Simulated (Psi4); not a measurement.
**UM08-HX/STO-3G (ZORA) run of SbCl2 (SMILES [Cl][Sb][Cl])**

What is the electrostatic solvation energy at fixed shape (IEF-PCM, water) of SbCl2 at UM08-HX/STO-3G (ZORA)? 

The results are computed with Psi4 1.11.

4 further runs of the same task are left out: 4 set aside as unsound or not needed.

## (1) Starting point

The species is SbCl2 (3 atoms), meant as a doublet with charge 0. As SMILES, `[Cl][Sb][Cl]`. The shape is that of a PBE0-D4/def2-TZVP optimisation.

Bond lengths: Cl1–Sb2 2.337 Å, Sb2–Cl3 2.337 Å. Angles: Cl1–Sb2–Cl3 98.6°.

## (2) The energy at UM08-HX/STO-3G (ZORA)

input.json

```json
{
  "schema_name": "qcschema_input",
  "schema_version": 1,
  "molecule": {
    "schema_name": "qcschema_molecule",
    "schema_version": 2,
    "symbols": ["Cl", "Sb", "Cl"],
    "geometry": [1.98251168, 2.47988759, 1.33811507, -1.54485111, 0.83771559, -0.74965435, -0.45825859, -3.44005744, -0.61359407],
    "molecular_charge": 0,
    "molecular_multiplicity": 2,
    "fix_symmetry": "c1",
    "fix_com": true,
    "fix_orientation": true
  },
  "driver": "energy",
  "model": {
    "method": "m08-hx",
    "basis": "STO-3G"
  },
  "keywords": {
    "reference": "uks",
    "scf_type": "pk",
    "relativistic": "zora"
  }
}
```

Run with:

```console
$ psi4 --qcschema input.json -n 1 --memory 1600MB
```

stdout:

```text
[...]
  Running in c1 symmetry.
[...]
  Nuclear repulsion =  435.863840389030543
[...]
  Multiplicity = 2
[...]
  Nalpha       = 43
  Nbeta        = 42
[...]
    Number of basis functions: 45
[...]
   @UKS iter   1: -7366.14992793276906   -2.39236e+00   5.36720e-03 DIIS/ADIIS
[...]
   @UKS iter   7: -7366.19852229911157   -4.09427e-08   5.15375e-07 DIIS
[...]
   @S^2 Observed:                7.512764408E-01
[...]
    Orbital Energies [Eh]
    ---------------------
    Alpha Occupied:
       1A   -1130.076933     2A   -171.643878     3A   -155.160490
       4A   -155.160426     5A   -155.160192     6A   -102.127599
       7A   -102.127590     8A    -33.753880     9A    -28.432371
      10A    -28.431101    11A    -28.430981    12A    -19.406356
      13A    -19.406142    14A    -19.405594    15A    -19.404637
      16A    -19.404563    17A     -9.703474    18A     -9.703172
      19A     -7.313219    20A     -7.312855    21A     -7.306215
      22A     -7.306146    23A     -7.304984    24A     -7.304855
      25A     -5.403636    26A     -3.871483    27A     -3.865783
      28A     -3.864307    29A     -1.142685    30A     -1.137426
      31A     -1.132790    32A     -1.129989    33A     -1.128483
      34A     -0.871985    35A     -0.846211    36A     -0.525914
[...]
  @UKS Final Energy: -7366.19852229911157
   => Energetics <=
    Nuclear Repulsion Energy =            435.8638403890305426
    One-Electron Energy =              -10963.9459019003479625
    Two-Electron Energy =                3270.0877182293770602
    DFT Exchange-Correlation Energy =    -108.2041790171721800
    Empirical Dispersion Energy =           0.0000000000000000
    VV10 Nonlocal Energy =                  0.0000000000000000
    Total Energy =                      -7366.1985222991124829
[...]
 Multipole Moments:
 ------------------------------------------------------------------------------------
     Multipole            Electronic (a.u.)      Nuclear  (a.u.)        Total (a.u.)
 ------------------------------------------------------------------------------------
 L = 1.  Multiply by 2.5417464519 to convert [e a0] to [Debye]
 Dipole X            :         52.1168799          -52.8751041           -0.7582241
 Dipole Y            :        -25.9674421           26.4006076            0.4331655
 Dipole Z            :         25.5500720          -25.9155149           -0.3654428
 Magnitude           :                                                    0.9466175
[...]
```

The result, in JSON:

```text
{
 "driver": "energy",
 "model": {
  "method": "m08-hx",
  "basis": "STO-3G"
 },
 "success": true,
 "return_result": -7366.198522299112,
 "properties": {
  "calcinfo_nbasis": 45,
  "calcinfo_nmo": 45,
  "calcinfo_nalpha": 43,
  "calcinfo_nbeta": 42,
  "calcinfo_natom": 3,
  "nuclear_repulsion_energy": 435.86384038903054,
  "return_energy": -7366.198522299112,
  "scf_one_electron_energy": -10963.945901900348,
  "scf_two_electron_energy": 3270.087718229377,
  "scf_xc_energy": -108.20417901717218,
  "scf_dipole_moment": [-0.7582241401110679, 0.43316552268058217, -0.3654428498782849],
  "scf_total_energy": -7366.198522299112,
  "scf_iterations": 7
 }
}
```

It took 6.9 s on 1 thread of AMD EPYC 7B13 (Zen 3), shared host; peak memory 0.41 GiB.

## (3) The energy at UM08-HX/STO-3G (ZORA, IEF-PCM water)

calc.py

```python
import psi4

psi4.set_memory(1600000000)
psi4.set_num_threads(1)
psi4.set_output_file('psi4.out', False)

mol = psi4.geometry("""
0 2
Cl     1.98251168     2.47988759     1.33811507
Sb    -1.54485111     0.83771559    -0.74965435
Cl    -0.45825859    -3.44005744    -0.61359407
units bohr
symmetry c1
no_reorient
no_com
""")

psi4.set_options(dict(basis='STO-3G', reference='uks', scf_type='pk', relativistic='zora', pcm=True))
psi4.pcm_helper("""
  Units = Angstrom
  Medium {
    SolverType = IEFPCM
    Solvent = Water
  }
  Cavity {
    Type = GePol
    RadiiSet = UFF
    Scaling = False
    Area = 0.5
    Mode = Implicit
  }
""")

result = psi4.energy('m08-hx', molecule=mol)
print(f'm08-hx energy: {result:.10f} Eh')
```

Run with:

```console
$ python calc.py
```

psi4.out:

```text
[...]
  Running in c1 symmetry.
[...]
  Nuclear repulsion =  435.863840389030543
[...]
  Multiplicity = 2
[...]
  Nalpha       = 43
  Nbeta        = 42
[...]
    Number of basis functions: 45
[...]
   @UKS iter   1: -7366.15555542506991   -2.39795e+00   5.30508e-03 DIIS/ADIIS
[...]
   @UKS iter   7: -7366.20820969105262   -1.85191e-08   2.41297e-07 DIIS
[...]
   @S^2 Observed:                7.512024196E-01
[...]
    Orbital Energies [Eh]
    ---------------------
    Alpha Occupied:
       1A   -1130.065143     2A   -171.631838     3A   -155.148472
       4A   -155.148396     5A   -155.148183     6A   -102.109366
       7A   -102.109356     8A    -33.741444     9A    -28.419940
      10A    -28.418716    11A    -28.418463    12A    -19.393997
      13A    -19.393807    14A    -19.393150    15A    -19.392226
      16A    -19.392128    17A     -9.687452    18A     -9.687150
      19A     -7.297096    20A     -7.296730    21A     -7.290142
      22A     -7.290073    23A     -7.289149    24A     -7.289019
      25A     -5.390127    26A     -3.857924    27A     -3.852514
      28A     -3.850340    29A     -1.129447    30A     -1.124008
      31A     -1.119012    32A     -1.116400    33A     -1.114923
      34A     -0.861486    35A     -0.837037    36A     -0.512970
[...]
  @UKS Final Energy: -7366.20820969105262
   => Energetics <=
    Nuclear Repulsion Energy =            435.8638403890305426
    One-Electron Energy =              -10963.5226007544806635
    Two-Electron Energy =                3269.6741643902528267
    DFT Exchange-Correlation Energy =    -108.2125138740371142
    Empirical Dispersion Energy =           0.0000000000000000
    VV10 Nonlocal Energy =                  0.0000000000000000
    PCM Polarization Energy =              -0.0110998418181246
    Total Energy =                      -7366.2082096910526161
[...]
 Multipole Moments:
 ------------------------------------------------------------------------------------
     Multipole            Electronic (a.u.)      Nuclear  (a.u.)        Total (a.u.)
 ------------------------------------------------------------------------------------
 L = 1.  Multiply by 2.5417464519 to convert [e a0] to [Debye]
 Dipole X            :         51.9171937          -52.8751041           -0.9579104
 Dipole Y            :        -25.8533655           26.4006076            0.5472421
 Dipole Z            :         25.4538286          -25.9155149           -0.4616863
 Magnitude           :                                                    1.1959182
[...]
```

On the terminal:

```text
m08-hx energy: -7366.2082096911 Eh
```

Wall time 7.8 s (1 thread of AMD EPYC 7B13 (Zen 3), shared host); peak memory 0.42 GiB.

## (4) Outcome

At UM08-HX/STO-3G (ZORA):

| quantity | value |
| --- | --- |
| gas phase: total energy | -7366.19852 Eh |
| gas phase: dipole moment | 2.41 D |
| gas phase: HOMO energy (highest over α and β) | -5.64 eV |
| gas phase: LUMO energy (lowest over α and β) | -0.93 eV |
| gas phase: ⟨S²⟩ | 0.751 |
| IEF-PCM, water: total energy | -7366.20821 Eh |
| IEF-PCM, water: dipole moment | 3.04 D |
| IEF-PCM, water: HOMO energy (highest over α and β) | -5.12 eV |
| IEF-PCM, water: LUMO energy (lowest over α and β) | -0.33 eV |
| IEF-PCM, water: solvent term in the energy | -29.1 kJ/mol |
| IEF-PCM, water: ⟨S²⟩ | 0.751 |
| energy change from gas to solvent at fixed shape | -0.264 eV |

The solvent model (IEF-PCM, water) lowers the energy by 0.26 eV (−6.1 kcal/mol) at the same shape. It holds the electrostatic part alone, without cavity or dispersion terms. The basis (gas phase) was contracted for non-relativistic atoms, which limits what the relativistic Hamiltonian can do in the core. The basis (IEF-PCM, water) was contracted for non-relativistic atoms, which limits what the relativistic Hamiltonian can do in the core.
